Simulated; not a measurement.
# Ba2Bi: which structure is lowest, part 4 of 4

2 trial structures of Ba2Bi are relaxed, then compared.

DFT PBE, scalar-relativistic, plane waves, PAW.

## (10) Relaxing cell and atoms (candidate B)

The input, input.yaml:

```yaml
crystal:
  lattice:
    - [-2.361223737, 2.361223737, 5.4947393137]
    - [2.361223737, -2.361223737, 5.4947393137]
    - [2.361223737, 2.361223737, -5.4947393137]
  atoms:
    - { symbol: Ba, position: [0.3422727173, 0.3422727173, 0.0] }
    - { symbol: Ba, position: [0.6577272827, 0.6577272827, 0.0] }
    - { symbol: Bi, position: [0.0, 0.0, 0.0] }
basis:
  ecutwfc: 420
kpoints:
  mp_grid: { grid: [14, 14, 14] }
hamiltonian:
  xc: pbe
scf:
  occupations: { method: gaussian, width: 0.1 }
output:
  forces: true
  stress: true
  eigenvalues: true
relax:
  adjacent_minimum: "off"
  f_tol: 0.01
  max_steps: 80
  cell: { stress_tol: 0.05 }
```

Started as:

```
dft run input.yaml --threads 1 --pin off --max-ram 2560MiB --backend cpu --events-out ev --progress --plain --runs-dir out
```

The program printed:

```text
Warning: RAYON_NUM_THREADS=1 ignored (pool sized by the plan → 1); use --threads N
Engine: dft, x86_64-unknown-linux-gnu
Pseudopotentials: kind: paw
Pseudopotential: Ba, paw, valence charge 10, recommended cutoff 420 eV (normal), Ba.paw
Pseudopotential: Bi, paw, valence charge 15, recommended cutoff 420 eV (normal), Bi.paw
Functional definition: PBE
  parameter kappa = 0.804
  parameter beta = 0.06672455060314922
  exchange = pbe_x(kappa = kappa, mu = beta*pi^2/3)
  correlation = pbe_c(beta = beta)
Crystal: 3 atoms, lattice volume = 122.541 Å³
Basis set: ecut = 420 eV, 2403 PW (Γ), exchange–correlation on 90×90×90 points (8 copies of the dense FFT grid, shifted against one another)
Bands: 22, of which v1, the nominal top of the filled ones, is band 18 counted from 1 (17 counted from 0)
Symmetry: 16 space group operations
Space group: I4/mmm (ITA 139), of the structure as read, at distance tolerance 5.0e-5 Å
k-points: 244 of 2744
Non-local potential: Ba, projectors of the file, l = 0: 3, l = 1: 2, l = 2: 2, l = 3: 2
Non-local potential: Bi, projectors of the file, l = 0: 2, l = 1: 2, l = 2: 2, l = 3: 2
PAW form: soft (Blöchl's): semilocal exchange-correlation on the pseudo side does not see the compensation charge
PAW one-centre angular grid: Ba, 194 points (default); XC on 64 Gauss nodes
PAW one-centre angular grid: Bi, 590 points (default); XC on 64 Gauss nodes
Initial density: superposition of atomic densities (neutral atoms: chi_scale 0, normalization atom), corrected by the library's trained network
Initial wavefunctions: pseudopotential atomic-orbital guess
Functional: x = pbe(κ = 0.804, μ = 0.2195149727645171), c = pbe(β = 0.06672455060314922)
SCF iter   1: F=—  HF=-24297.514516 eV  |F-HF|=—  |Δ(HF+E_count)|=         —  Δρ=2.78e-3  dr2=1.65e-2  ethr=1.77e-3  ⟨swp⟩=9.5  Hψ=30420  notcnv=0
preconditioner: auto → Kerker (q_TF=auto, 2.214 Å⁻¹)  [metal: Δε(μ)=0.005 eV  Ē_g=10.814 eV  σ=0.100 eV  W_gap=0.03  n_scr=30 (ndim 8)  ℏωp=15.4 eV  f_vac=0.000  D(μ)=2.89/eV (n_scr^D=14)]
SCF iter   2: F=—  HF=-24297.514474 eV  |F-HF|=—  |Δ(HF+E_count)|=   4.17e-5  Δρ=1.80e-3  dr2=8.13e-3  ethr=4.71e-5  ⟨swp⟩=1.3  Hψ=7663  notcnv=0
SCF iter   3: F=—  HF=-24297.514253 eV  |F-HF|=—  |Δ(HF+E_count)|=   2.21e-4  Δρ=3.85e-4  dr2=2.70e-4  ethr=2.32e-5  ⟨swp⟩=2.8  Hψ=9442  notcnv=0
SCF iter   4: F=—  HF=-24297.514277 eV  |F-HF|=—  |Δ(HF+E_count)|=   2.42e-5  Δρ=1.29e-4  dr2=3.00e-5  ethr=7.72e-7  ⟨swp⟩=1.3  Hψ=6132  notcnv=0
SCF iter   5: F=—  HF=-24297.514239 eV  |F-HF|=—  |Δ(HF+E_count)|=   3.83e-5  Δρ=3.32e-5  dr2=1.24e-6  ethr=8.58e-8  ⟨swp⟩=2.6  Hψ=9024  notcnv=0
SCF iter   6: F=—  HF=-24297.514240 eV  |F-HF|=—  |Δ(HF+E_count)|=   8.20e-7  Δρ=8.18e-6  dr2=1.39e-7  ethr=3.53e-9  ⟨swp⟩=2.3  Hψ=9387  notcnv=0
SCF iter   7: F=-24297.514240 eV  HF=-24297.514240 eV  |F-HF|=6.21e-9  |Δ(HF+E_count)|=   3.76e-8  Δρ=2.44e-6  dr2=2.14e-8  ethr=2.86e-10  ⟨swp⟩=6.9  Hψ=27544  notcnv=0
SCF 1 converged in 7 iterations: F = -24297.514240 eV  dr2 = 2.14e-8
relax step   1: F+E_penalty+E_count = -24297.51423976 eV  Δ(F+E_penalty+E_count) = +0.000e0 eV  max|allowed force component| = 7.040e-2 eV/Å  Δτ_max = 0.0000 Å  P = -0.035 GPa  Ω = 122.541 Å³  (7 SCF iters, dr2 threshold 1.00e-7 eV, accepted)
Crystal: 3 atoms, lattice volume = 122.377 Å³
Initial density: handed on by an earlier stage of this run
Initial wavefunctions: those handed on with the density
iter 1 solved again at ethr=3.93e-6 eV; its pass at ethr=3.10e-3 eV (dr2=1.37e-3 eV) is discarded
SCF iter   1: F=—  HF=-24297.516054 eV  |F-HF|=—  |Δ(HF+E_count)|=         —  Δρ=5.68e-4  dr2=1.75e-3  ethr=3.93e-6  ⟨swp⟩=2.1  Hψ=29849  notcnv=0
preconditioner: auto → Kerker (q_TF=auto, 2.215 Å⁻¹)  [metal: Δε(μ)=0.021 eV  Ē_g=10.827 eV  σ=0.100 eV  W_gap=0.12  n_scr=30 (ndim 8)  ℏωp=15.4 eV  f_vac=0.000  D(μ)=2.68/eV (n_scr^D=14)]
SCF iter   2: F=—  HF=-24297.515791 eV  |F-HF|=—  |Δ(HF+E_count)|=   2.63e-4  Δρ=3.88e-4  dr2=8.93e-4  ethr=3.93e-6  ⟨swp⟩=1.0  Hψ=5368  notcnv=0
SCF iter   3: F=—  HF=-24297.515535 eV  |F-HF|=—  |Δ(HF+E_count)|=   2.56e-4  Δρ=9.02e-5  dr2=2.62e-5  ethr=2.55e-6  ⟨swp⟩=2.0  Hψ=7323  notcnv=0
SCF iter   4: F=—  HF=-24297.515486 eV  |F-HF|=—  |Δ(HF+E_count)|=   4.89e-5  Δρ=2.18e-5  dr2=2.73e-6  ethr=7.48e-8  ⟨swp⟩=2.3  Hψ=7646  notcnv=0
SCF iter   5: F=-24297.515486 eV  HF=-24297.515486 eV  |F-HF|=2.27e-8  |Δ(HF+E_count)|=   4.19e-7  Δρ=6.11e-6  dr2=6.43e-8  ethr=8.57e-10  ⟨swp⟩=6.0  Hψ=32041  notcnv=0
SCF 2 converged in 5 iterations: F = -24297.515486 eV  dr2 = 6.43e-8
relax step   2: F+E_penalty+E_count = -24297.51548566 eV  Δ(F+E_penalty+E_count) = -1.246e-3 eV  max|allowed force component| = 2.297e-2 eV/Å  Δτ_max = 0.0126 Å  P = -0.043 GPa  Ω = 122.377 Å³  energy of the carried Pulay correction = +8.920e-6 eV  (5 SCF iters, dr2 threshold 3.00e-7 eV, accepted)
Crystal: 3 atoms, lattice volume = 122.040 Å³
Basis set: ecut = 420 eV, 2379 PW (Γ), exchange–correlation on 90×90×90 points (8 copies of the dense FFT grid, shifted against one another)
iter 1 solved again at ethr=2.52e-6 eV; its pass at ethr=3.10e-3 eV (dr2=8.80e-4 eV) is discarded
SCF iter   1: F=—  HF=-24297.516465 eV  |F-HF|=—  |Δ(HF+E_count)|=         —  Δρ=4.74e-4  dr2=1.19e-3  ethr=2.52e-6  ⟨swp⟩=2.9  Hψ=33861  notcnv=0
preconditioner: auto → Kerker (q_TF=auto, 2.216 Å⁻¹)  [metal: Δε(μ)=0.014 eV  Ē_g=10.828 eV  σ=0.100 eV  W_gap=0.08  n_scr=30 (ndim 8)  ℏωp=15.4 eV  f_vac=0.000  D(μ)=2.53/eV (n_scr^D=14)]
SCF iter   2: F=—  HF=-24297.516290 eV  |F-HF|=—  |Δ(HF+E_count)|=   1.75e-4  Δρ=3.15e-4  dr2=5.69e-4  ethr=2.52e-6  ⟨swp⟩=1.2  Hψ=5409  notcnv=0
SCF iter   3: F=—  HF=-24297.516115 eV  |F-HF|=—  |Δ(HF+E_count)|=   1.75e-4  Δρ=7.26e-5  dr2=1.97e-5  ethr=1.62e-6  ⟨swp⟩=2.2  Hψ=6786  notcnv=0
SCF iter   4: F=—  HF=-24297.516070 eV  |F-HF|=—  |Δ(HF+E_count)|=   4.44e-5  Δρ=2.75e-5  dr2=1.24e-6  ethr=5.64e-8  ⟨swp⟩=2.1  Hψ=8972  notcnv=0
SCF iter   5: F=-24297.516071 eV  HF=-24297.516071 eV  |F-HF|=1.62e-8  |Δ(HF+E_count)|=   3.30e-7  Δρ=5.52e-6  dr2=4.95e-8  ethr=1.77e-10  ⟨swp⟩=5.6  Hψ=34535  notcnv=0
SCF 3 converged in 5 iterations: F = -24297.516071 eV  dr2 = 4.95e-8
relax step   3: F+E_penalty+E_count = -24297.51607081 eV  Δ(F+E_penalty+E_count) = -5.852e-4 eV  max|allowed force component| = 4.928e-3 eV/Å  Δτ_max = 0.0115 Å  P = +0.004 GPa  Ω = 122.040 Å³  energy of the carried Pulay correction = +2.729e-5 eV  (5 SCF iters, dr2 threshold 6.18e-8 eV, accepted)
Initial wavefunctions: pseudopotential atomic-orbital guess (no wavefunctions were taken with the density)
iter 1 solved again at ethr=2.43e-7 eV; its pass at ethr=3.10e-3 eV (dr2=8.51e-5 eV) is discarded
SCF iter   1: F=—  HF=-24297.516090 eV  |F-HF|=—  |Δ(HF+E_count)|=         —  Δρ=6.48e-6  dr2=5.47e-8  ethr=2.43e-7  ⟨swp⟩=3.3  Hψ=46603  notcnv=0
eigensolver tolerance schedule: the retry pair's looser diagonalisation over-reported the residual by 1555.21 of it (diagonalisation noise at 0.14 of the residual, at the tolerance the schedule requests for it); recorded, not acted on — ethr = c·dr2/N_el stays at c = 1.0e-1
preconditioner: auto → Kerker (q_TF=auto, 2.216 Å⁻¹)  [metal: Δε(μ)=0.013 eV  Ē_g=10.832 eV  σ=0.100 eV  W_gap=0.07  n_scr=30 (ndim 8)  ℏωp=15.4 eV  f_vac=0.000  D(μ)=2.53/eV (n_scr^D=14)]
SCF iter   2: F=—  HF=-24297.516043 eV  |F-HF|=—  |Δ(HF+E_count)|=   4.70e-5  Δρ=4.20e-6  dr2=2.52e-8  ethr=1.56e-10  ⟨swp⟩=3.0  Hψ=12143  notcnv=0
SCF iter   3: F=—  HF=-24297.516043 eV  |F-HF|=—  |Δ(HF+E_count)|=   1.26e-8  Δρ=9.15e-7  dr2=1.65e-9  ethr=7.21e-11  ⟨swp⟩=2.8  Hψ=9223  notcnv=0
SCF iter   4: F=—  HF=-24297.516043 eV  |F-HF|=—  |Δ(HF+E_count)|=  1.46e-10  Δρ=4.21e-7  dr2=4.63e-10  ethr=4.71e-12  ⟨swp⟩=2.6  Hψ=8378  notcnv=0
SCF iter   5: F=-24297.516043 eV  HF=-24297.516043 eV  |F-HF|=2.18e-11  |Δ(HF+E_count)|=  4.00e-11  Δρ=1.03e-7  dr2=2.91e-11  ethr=1.00e-12  ⟨swp⟩=6.5  Hψ=32650  notcnv=0
SCF 4 converged in 5 iterations: F = -24297.516043 eV  dr2 = 2.91e-11
relax step   4: F+E_penalty+E_count = -24297.51604261 eV  Δ(F+E_penalty+E_count) = +2.820e-5 eV  max|allowed force component| = 4.899e-3 eV/Å  Δτ_max = 0.0000 Å  P = +0.004 GPa  Ω = 122.040 Å³  stress off target by 2.84e-2 GPa  SCF on the basis re-selected at this cell (its energy is not comparable with the rows above)  (5 SCF iters)
basis re-selected at this cell: Δ(F+E_penalty+E_count) = +2.820e-5 eV, ΔP = +0.000 GPa vs the last step (what re-selecting the basis moved, of the pressure what is left beyond the Pulay correction that the steps carried, after the strain that the cell walked since its last selection, with what the two solves' SCF thresholds leave and, on support functions, any second-order correction that the steps lacked; it is no measure of the basis error at this ecutwfc). This SCF's stress stands 2.84e-2 GPa from its target on what of the cell is left free (relax.cell.stress_tol is 5.00e-2 GPa) and its largest allowed force component is 4.90e-3 eV/Å (relax.f_tol is 1.00e-2 eV/Å): within both
SCF converged after 5 iterations
Free energy (F): -24297.516043 eV
Harris-Foulkes:  -24297.516043 eV  (|F-HF|=2.18e-11)
Internal energy: -24297.503373 eV  (E = F + TS)
E sigma→0 (E₀):  -24297.509708 eV
Entropy (-TS):   -0.012669 eV (-4.223 meV/atom)
Fermi energy:    9.503422 eV
--- Per-component energies (eV) ---
  E_band       = -202.616678
  E_kinetic    = 641.313204
  E_local      = -2255.178410  (includes V_loc(G=0)·N_el)
  E_nonlocal   = 672.403502
  E_hartree    = 756.587626
  E_xc         = -487.023229
  E_vxc        = -415.508326  (∫ρ·V_xc dr)
  E_paw        = -21116.020233  (= ΣΔE_a)
  E_vpaw       = -358.821502  (= ΣTr[D̂ρ^β])
  E_aug_tail   = -0.000448  (compensation charges beyond the density's cutoff)
  E_ewald      = -2509.585386
  E_smearing   = -0.012669  (= −TS)
  E_closure    = -0.000000  (closes the sum)
  Σ components = -24297.516043   (vs F -24297.516043, Δ=0.00e0)
--- Forces (eV/Å), atoms counted from 1 ---
  atom   1  Ba     0.00000000    -0.00000000     0.00489948
  atom   2  Ba     0.00000000    -0.00000000    -0.00489948
  atom   3  Bi     0.00000000     0.00000000    -0.00000000
  max |Σ_I F_I| component: 3.47e-17 eV/Å
--- Stress (GPa, compression-positive) ---
        0.019660       0.000000       0.000000
        0.000000       0.019660       0.000000
        0.000000       0.000000      -0.028383
  P = ⅓ Tr σ = 0.0036 GPa (0.036 kbar)
--- Band table (eV; the first three rows and the last of 244) ---
  k-point 0: bands = ["-19.3486", "-19.0897", "-12.5932", "-12.5811", "-12.5811", "-12.5806", "-12.5647", "-5.1671", "-4.5441", "-4.5441", "-4.1868", "-4.1868", "-4.0398", "-0.8540", "7.2754", "8.5723", "8.5723", "8.9934", "9.0573", "10.6560", "11.2473", "11.7136"]
  k-point 1: bands = ["-19.3443", "-19.0928", "-12.5930", "-12.5812", "-12.5810", "-12.5809", "-12.5643", "-5.1655", "-4.5562", "-4.5404", "-4.2268", "-4.1893", "-4.0259", "-0.8146", "7.3262", "8.0830", "8.4059", "9.1342", "9.5429", "10.9229", "11.4256", "11.6662"]
  k-point 2: bands = ["-19.3322", "-19.1015", "-12.5923", "-12.5815", "-12.5815", "-12.5807", "-12.5631", "-5.1617", "-4.5897", "-4.5233", "-4.3298", "-4.1964", "-3.9939", "-0.7228", "7.4678", "7.6579", "8.0694", "9.3543", "10.0324", "11.3924", "11.4084", "11.5421"]
  k-point 243: bands = ["-19.2401", "-19.2026", "-12.5908", "-12.5807", "-12.5807", "-12.5806", "-12.5647", "-5.0192", "-4.6689", "-4.6689", "-4.3046", "-4.0502", "-4.0502", "-0.5686", "6.6013", "8.5853", "9.0350", "9.0350", "9.7154", "11.1602", "11.1602", "11.5150"]
--- Relaxed structure (3 steps of the walk, 3 accepted, 1 SCFs on fresh bases) ---
  F+E_penalty+E_count = -24297.51604261 eV   max|allowed force component| = 4.899e-3 eV/Å   (the final SCF, on the basis selected at the relaxed cell)
  cell:  # Å, volume = 122.0403 Å³
    - [-2.362511306761308, 2.362511306761308, 5.466325777250256]
    - [2.362511306761308, -2.362511306761308, 5.466325777250256]
    - [2.362511306761308, 2.362511306761308, -5.466325777250256]
  atoms:
    - { symbol: Ba, position: [0.3400737851474793, 0.3400737851474793, -4.540872331127485e-35] }
    - { symbol: Ba, position: [0.6599262148525208, 0.6599262148525208, -3.2846733095656976e-35] }
    - { symbol: Bi, position: [-1.0089409065035597e-36, 7.221892804446532e-35, 7.120998713796176e-35] }
```

It took 1.8 min on 1 thread of Intel Xeon Platinum 8488C (Sapphire Rapids), shared host; peak memory 0.86 GiB.

The steps of the relaxation:

```
step  energy from step 1 (eV/cell)  largest force component (eV/Å)  pressure (GPa)  volume (Å³)
   1                        0.0000                          0.0704           -0.04       122.54
   2                       -0.0012                          0.0230           -0.04       122.38
   3                       -0.0018                          0.0049            0.00       122.04
   4                       -0.0018                          0.0049            0.00       122.04
```

Step 1 is the start. Step 4 repeats the geometry before it on a plane-wave basis chosen anew for that cell, so its energy need not be comparable with the rows above.

Lengths and angles in the start's conventional setting:

|  | before | after | change |
| --- | --- | --- | --- |
| a (Å) | 4.722 | 4.725 | +0.1 % |
| b (Å) | 4.722 | 4.725 | +0.1 % |
| c (Å) | 10.989 | 10.933 | -0.5 % |
| volume (Å³/atom) | 40.85 | 40.68 | -0.4 % |
| shortest distance (Å) | 3.467 | 3.497 | +0.9 % |
| space group (0.01 Å) | I4/mmm | I4/mmm | same |

The run keeps the 16 symmetry operations of the start, so it could not have lowered the symmetry.

## (11) The same system, input altered

The input, input.yaml:

```yaml
crystal:
  lattice:
    - [-2.3625113068, 2.3625113068, 5.4663257773]
    - [2.3625113068, -2.3625113068, 5.4663257773]
    - [2.3625113068, 2.3625113068, -5.4663257773]
  atoms:
    - { symbol: Ba, position: [0.3400737851, 0.3400737851, 0.0] }
    - { symbol: Ba, position: [0.6599262149, 0.6599262149, 0.0] }
    - { symbol: Bi, position: [0.0, 0.0, 0.0] }
basis:
  ecutwfc: 420
kpoints:
  mp_grid: { grid: [14, 13, 15] }
hamiltonian:
  xc: pbe
scf:
  occupations: { method: gaussian, width: 0.1 }
  max_iter: 75
output:
  forces: true
  eigenvalues: true
  stress: true
```

Started as:

```
dft run input.yaml --threads 1 --pin off --max-ram 2560MiB --backend cpu --events-out ev --progress --plain --runs-dir out
```

The program printed, cut to the lines that bear on the results:

```text
Warning: crystal.symmetry: narrowed to the stabiliser of the k-point mesh — unitary ops 16 → 2; excluded 14 operations that carry a point of the 14×13×15 mesh (shift [0, 0, 0]) off the mesh (the run samples exactly the mesh kpoints.mp_grid names, as under crystal.symmetry.detect: false, [...]
Warning: RAYON_NUM_THREADS=1 ignored (pool sized by the plan → 1); use --threads N
[...]
Pseudopotentials: kind: paw
Pseudopotential: Ba, paw, valence charge 10, recommended cutoff 420 eV (normal), Ba.paw
Pseudopotential: Bi, paw, valence charge 15, recommended cutoff 420 eV (normal), Bi.paw
[...]
SCF converged after 7 iterations
Free energy (F): -24297.515890 eV
[...]
E sigma→0 (E₀):  -24297.509378 eV
Entropy (-TS):   -0.013025 eV (-4.342 meV/atom)
Fermi energy:    9.504305 eV
[...]
--- Forces (eV/Å), atoms counted from 1 ---
  atom   1  Ba    -0.00041976     0.00007705     0.00595598
  atom   2  Ba     0.00041976    -0.00007705    -0.00595598
  atom   3  Bi     0.00000000     0.00000000     0.00000000
[...]
--- Stress (GPa, compression-positive) ---
        0.026646      -0.000373      -0.002408
       -0.000373       0.024702      -0.000714
       -0.002408      -0.000714      -0.028783
  P = ⅓ Tr σ = 0.0075 GPa (0.075 kbar)
--- Band table (eV; the first three rows and the last of 1366) ---
[... band rows left out ...]
[...]
```

Run time: 2.2 min. Hardware: 1 thread of Intel Xeon Platinum 8488C (Sapphire Rapids), shared host; peak memory 2.3 GiB.

## (12) Checking the result

The program finished normally, with warnings (symmetry narrowed by mesh). Its log warns: «crystal.symmetry: narrowed to the stabiliser of the k-point mesh — unitary ops 16 → 2; excluded 14 operations that carry a point of the 14×13×15 mesh (shift [0, 0 ...»

In the input, kpoints.mp_grid.grid is [14, 13, 15]. What could go wrong: uneven k-mesh. Here it did no harm, as the sound run's energy shows (within 1 meV an atom).

The way back: set kpoints.mp_grid.grid to [14, 14, 14].

```tsv
run	ending	energy change	pressure (GPa)	gap (eV)	force (eV/Å)	cycles	time
step 10	converged	0	0.0	0.00	0.00	-	1.8 min
altered	converged	+0.1 meV/atom	0.0	0.00	0.01	7	2.2 min
```

Changing the k-point mesh hardly moves the energy: +0.1 meV/atom.

## (13) Results

This closing draws on all 4 parts. Changes of volume or cell count from the first structure of part 1.

Formation energies count from the elements, computed with the same settings in runs not shown here.

```
candidate                                    start  space group at the end  atoms  volume (Å³/atom)  energy above the lowest (meV/atom)  gap on the mesh (eV)  formation energy (eV/atom)
        B                 VNi2 type (Immm, No. 71)                  I4/mmm      3             40.68                                 0.0                  0.00                      -0.627
        A  cubic Laves (C15) type (Fd-3m, No. 227)                   Fd-3m      6             42.32                               522.9                  0.00                      -0.104
```

**Reading.** The lowest is B, in I4/mmm; A follows 523 meV/atom higher. Other structures, not tried here, may lie lower. Candidate B ended in another space group than at the start: Immm to I4/mmm. With -0.63 eV/atom the lowest lies under the elements, which doesn't yet make it stable against other compounds of them. Spin-orbit coupling is left out for Bi.
